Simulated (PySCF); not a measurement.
**BH2Br (SMILES [H]B([H])Br) at 6 levels**

Aim: a comparison of 6 runs (PBE/STO-3G, BCCD(T)/STO-3G, CCSDT(Q)/STO-3G, NEVPT2(2,2)/STO-3G, CCSD(T)/STO-3G, FCI/STO-3G) of BH2Br. Input form: a Python script.

The results are computed with PySCF 2.14.0.

2 further runs of the same task are left out: 2 set aside as unsound or not needed.

## Step 1: The system as given

BH2Br has 4 atoms, charge 0, and is taken as a singlet. SMILES: `[H]B([H])Br`. The shape is that of a GFN2-xTB optimisation.

Bond lengths: B1–Br4 1.842 Å, B1–H2 1.170 Å, B1–H3 1.170 Å. Angles: H2–B1–Br4 119.1°, H3–B1–Br4 119.1°, H2–B1–H3 121.9°.

## Step 2: The energy at PBE/STO-3G (run 1)

input.py reads:

```python
# BH2Br
from pyscf import gto, dft

mol = gto.M(
    atom='B 0.091040 0.150920 -0.000430; H 1.259830 0.109070 0.015270; H -0.490130 1.165750 -0.019120; Br -0.860740 -1.425740 0.004280',
    verbose=4,
    max_memory=1860,
    basis='sto-3g',
)

mf = dft.RKS(mol, xc='pbe')
mf.grids.level = 5
mf.conv_tol = 1e-10
mf.kernel()
if not mf.converged:
    mf = mf.newton().run(mf.mo_coeff, mf.mo_occ)

etot = mf.e_tot
print('Final energy', etot)
```

Started as:

```sh
$ OMP_NUM_THREADS=1 python input.py
```

Log:

```text
PySCF version 2.14.0

[... 71 lines left out ...]
converged SCF energy = -2571.26753968679
Final energy -2571.2675396867885
```

Wall time 2.8 s (1 thread of Arm Neoverse V1, shared host); peak memory 0.22 GiB.

## Step 3: A single-point energy at BCCD(T)/STO-3G (run 2)

run.py reads:

```python
from pyscf import gto, scf, cc
from pyscf.cc.bccd import bccd_kernel_

mol = gto.M(
    atom='''
B        0.091040       0.150920      -0.000430
H        1.259830       0.109070       0.015270
H       -0.490130       1.165750      -0.019120
Br      -0.860740      -1.425740       0.004280
''',
    spin=0,
    max_memory=1860,
    verbose=3,
    basis='sto-3g',
)

mf = scf.RHF(mol)
mf.conv_tol = 1e-10
mf.kernel()
if not mf.converged:
    mf = mf.newton().run(mf.mo_coeff, mf.mo_occ)

mycc = cc.CCSD(mf, frozen=10).run()
mycc = bccd_kernel_(mycc, diis=True)
e_t = mycc.ccsd_t()
e_final = mycc.e_tot + e_t
print('Final energy', e_final)
```

Started as:

```sh
$ OMP_NUM_THREADS=1 python run.py
```

Log:

```text
converged SCF energy = -2570.21651173867
E(CCSD) = -2570.277189480859  E_corr = -0.06067774219209507
BCCD loop starts.

[... 20 lines left out ...]
CCSD converged
[... 22 lines left out ...]
CCSD converged
[... 20 lines left out ...]
CCSD converged
[... 3 lines left out ...]
******** <class 'pyscf.cc.ccsd.CCSD'> ********
CC2 = 0
CCSD nocc = 11, nmo = 15
frozen orbitals 10
max_cycle = 50
direct = 0
conv_tol = 1e-07
conv_tol_normt = 1e-05
diis_space = 6
diis_start_cycle = 0
diis_start_energy_diff = 1e+09
Init E_corr(CCSD) = -0.0629049633147374
cycle = 1  E_corr(CCSD) = -0.0629048668190826  dE = 9.64956547e-08  norm(t1,t2) = 1.28355e-05
cycle = 2  E_corr(CCSD) = -0.0629049391416248  dE = -7.23225422e-08  norm(t1,t2) = 2.6673e-06
CCSD converged
E(CCSD) = -2570.276656407096  E_corr = -0.06290493914162484
BCC iter:    3  E:   -2570.276656407096  dE:   -8.140e-08  |t1|:    1.346e-06
CCSD(T) correction = -0.00204560181541668
Final energy -2570.278702008912
```

Wall time 1.1 s (1 thread of Arm Neoverse V1, shared host); peak memory 0.1 GiB.

Run 3 isn't shown in full; the table further down has it.

## Step 4: The energy at NEVPT2(2,2)/STO-3G (run 4)

run.py reads:

```python
import numpy
from pyscf import gto, scf, mp, mcscf, mrpt

mol = gto.Mole()
mol.atom = '''
B      0.172041     0.285197    -0.000813
H      2.380734     0.206112     0.028856
H     -0.926211     2.202948    -0.036132
Br    -1.626563    -2.694258     0.008088
'''
mol.verbose = 4
mol.charge = 0
mol.unit = 'bohr'
mol.max_memory = 1860
mol.basis = 'sto-3g'
mol.build()

mf = mol.RHF()
mf.conv_tol = 1e-10
mf.kernel()
if not mf.converged:
    mf = mf.newton().run(mf.mo_coeff, mf.mo_occ)

pt = mp.MP2(scf.addons.convert_to_uhf(mf)).run()
noons, natorbs = mcscf.addons.make_natural_orbitals(pt)
print('natural occupations', numpy.round(noons[:40], 4))
cas = mcscf.CASSCF(mf, 2, 2)
cas.fix_spin_(ss=0.0)
cas.natorb = True
cas.kernel(natorbs)
e_pt2 = mrpt.NEVPT(cas).kernel()
etot = cas.e_tot + e_pt2
print('Final energy', etot)
```

Started as:

```sh
$ OMP_NUM_THREADS=1 python run.py
```

Log:

```text
PySCF version 2.14.0

[... 54 lines left out ...]
converged SCF energy = -2570.21651173507
[... 33 lines left out ...]
sorting_mo_energy = False
[... 22 lines left out ...]
1-step CASSCF converged in   4 macro ( 25 JK   7 micro) steps
[... 2 lines left out ...]
Natural orbital (expansion on meta-Lowdin AOs) in CAS space
[... 8 lines left out ...]
CASSCF energy = -2570.22545747064
[... 2 lines left out ...]
******** <class 'pyscf.mrpt.nevpt2.NEVPT'> ********
NEVPT2 (1e+1e, 2o), ncore = 20, nvir = 3
root = 0
Natural occ [1.98681703 0.01318297]
Natural orbital (expansion on meta-Lowdin AOs) in CAS space
               #1        #2
0 B 1s           0.00586   0.01062
0 B 2s          -0.31700  -0.44236
0 B 2px          0.26629   0.32787
[... 21 lines of this table left out ...]
3 Br 3dx2-y2     0.00531  -0.01126
<CAS-nat-orb|mo-hf>  21     19      -0.89939442
<CAS-nat-orb|mo-hf>  22     23      -0.99653832
Sr    (-1)',   E = -0.00000000001869
Si    (+1)',   E = -0.00000000015742
Sijrs (0)  ,   E = -0.02473803574817
Sijr  (+1) ,   E = -0.00122431036058
Srsi  (-1) ,   E = -0.00096362635551
Srs   (-2) ,   E = -0.00028413899361
Sij   (+2) ,   E = -0.00096890251386
Sir   (0)' ,   E = -0.01124286006427
Nevpt2 Energy = -0.039421874212115
Final energy -2570.264879344857
```

It took 1.2 s on 1 thread of Arm Neoverse V1, shared host; peak memory 0.12 GiB.

Run 5 isn't shown in full; the table further down has it.

## Step 5: A single-point energy at FCI/STO-3G (run 6)

run.py reads:

```python
from pyscf import gto, mcscf
from pyscf import fci

mol = gto.M(
    atom='''
B      0.172041     0.285197    -0.000813
H      2.380734     0.206112     0.028856
H     -0.926211     2.202948    -0.036132
Br    -1.626563    -2.694258     0.008088
''',
    unit='bohr',
    basis='sto-3g',
    spin=0,
    max_memory=1860,
    verbose=4,
    charge=0,
)

myscf = mol.RHF()
myscf.conv_tol = 1e-10
myscf.kernel()
if not myscf.converged:
    myscf = myscf.newton().run(myscf.mo_coeff, myscf.mo_occ)

cas = mcscf.CASCI(myscf, myscf.mo_coeff.shape[-1] - 10, (mol.nelec[0] - 10, mol.nelec[1] - 10))  # full CI above the frozen core
cas.fcisolver = fci.direct_spin0.FCI(mol)  # even spin states alone
cas.kernel()
print('<S^2> = %.4f' % cas.fcisolver.spin_square(cas.ci, cas.ncas, cas.nelecas)[0])
etot = cas.e_tot
print('Final energy', etot)
```

Started as:

```sh
$ OMP_NUM_THREADS=1 python run.py
```

Log:

```text
PySCF version 2.14.0

[... 54 lines left out ...]
converged SCF energy = -2570.21651173507
[... 1 line left out ...]
******** <class 'pyscf.mcscf.casci.CASCI'> ********
CAS (11e+11e, 15o), ncore = 10, nvir = 0
natorb = False
canonicalization = True
sorting_mo_energy = False
******** <class 'pyscf.fci.direct_spin0.FCISolver'> ********
max. cycles = 100
conv_tol = 1e-10
davidson only = False
linear dependence = 1e-14
level shift = 0.001
max iter space = 12
nroots = 1
pspace_size = 400
spin = None
Density matrix diagonal elements [1.99998072 1.99999578 1.99999693 1.99999976 1.99999949 1.99536121
 1.98163947 1.98142825 1.97825174 1.9754636  1.9959562  0.02928485
 0.02462098 0.01963033 0.0183907 ]
CASCI converged
CASCI E = -2570.27903385194  E(CI) = -178.423832374347  S^2 = 0.0000000
<S^2> = 0.0000
Final energy -2570.279033851941
```

Wall time 40 s (1 thread of Arm Neoverse V1, shared host); peak memory 0.52 GiB.

## Step 6: The series

| run | level | integration grid | frozen core orbitals | energy (Eh) | dipole moment (D) of the reference | HOMO energy (eV) | LUMO energy (eV) | wall time |
| --- | --- | --- | --- | --- | --- | --- | --- | --- |
| 1 | PBE/STO-3G | 5 | – | -2571.267540 | 0.22 | -4.39 | 0.01 | 2.8 s |
| 2 | BCCD(T)/STO-3G | – | 10 | -2570.278702 | – | – | – | 1.1 s |
| 3 | CCSDT(Q)/STO-3G | – | 10 | -2570.279079 | 0.74 | -8.75 | 6.05 | 5.1 s |
| 4 | NEVPT2(2,2)/STO-3G | – | – | -2570.264879 | 0.74 | -8.75 | 6.05 | 1.2 s |
| 5 | CCSD(T)/STO-3G | – | 10 | -2570.278744 | 0.74 | -8.75 | 6.05 | 0.79 s |
| 6 | FCI/STO-3G | – | 10 | -2570.279034 | 0.74 | -8.75 | 6.05 | 40 s |

## Step 7: Summary of results

```
                                           quantity           value
                                run 6: total energy  -2570.27903 Eh
        run 6: dipole moment (Hartree–Fock density)          0.74 D
         run 6: HOMO energy (Hartree–Fock orbitals)        -8.75 eV
         run 6: LUMO energy (Hartree–Fock orbitals)         6.05 eV
       run 6: HOMO–LUMO gap (Hartree–Fock orbitals)        14.80 eV
run 6: correlation energy (10 core orbitals frozen)       -62.5 mEh
```

What this shows: Against full CI in this basis: BCCD(T) +0.3 mEh; CCSDT(Q) -0.0 mEh; CCSD(T) +0.3 mEh. In runs 1, 2, 3, 4, 5, 6 the basis is minimal, so the values are rough. All runs together took 51 s, the longest 40 s.
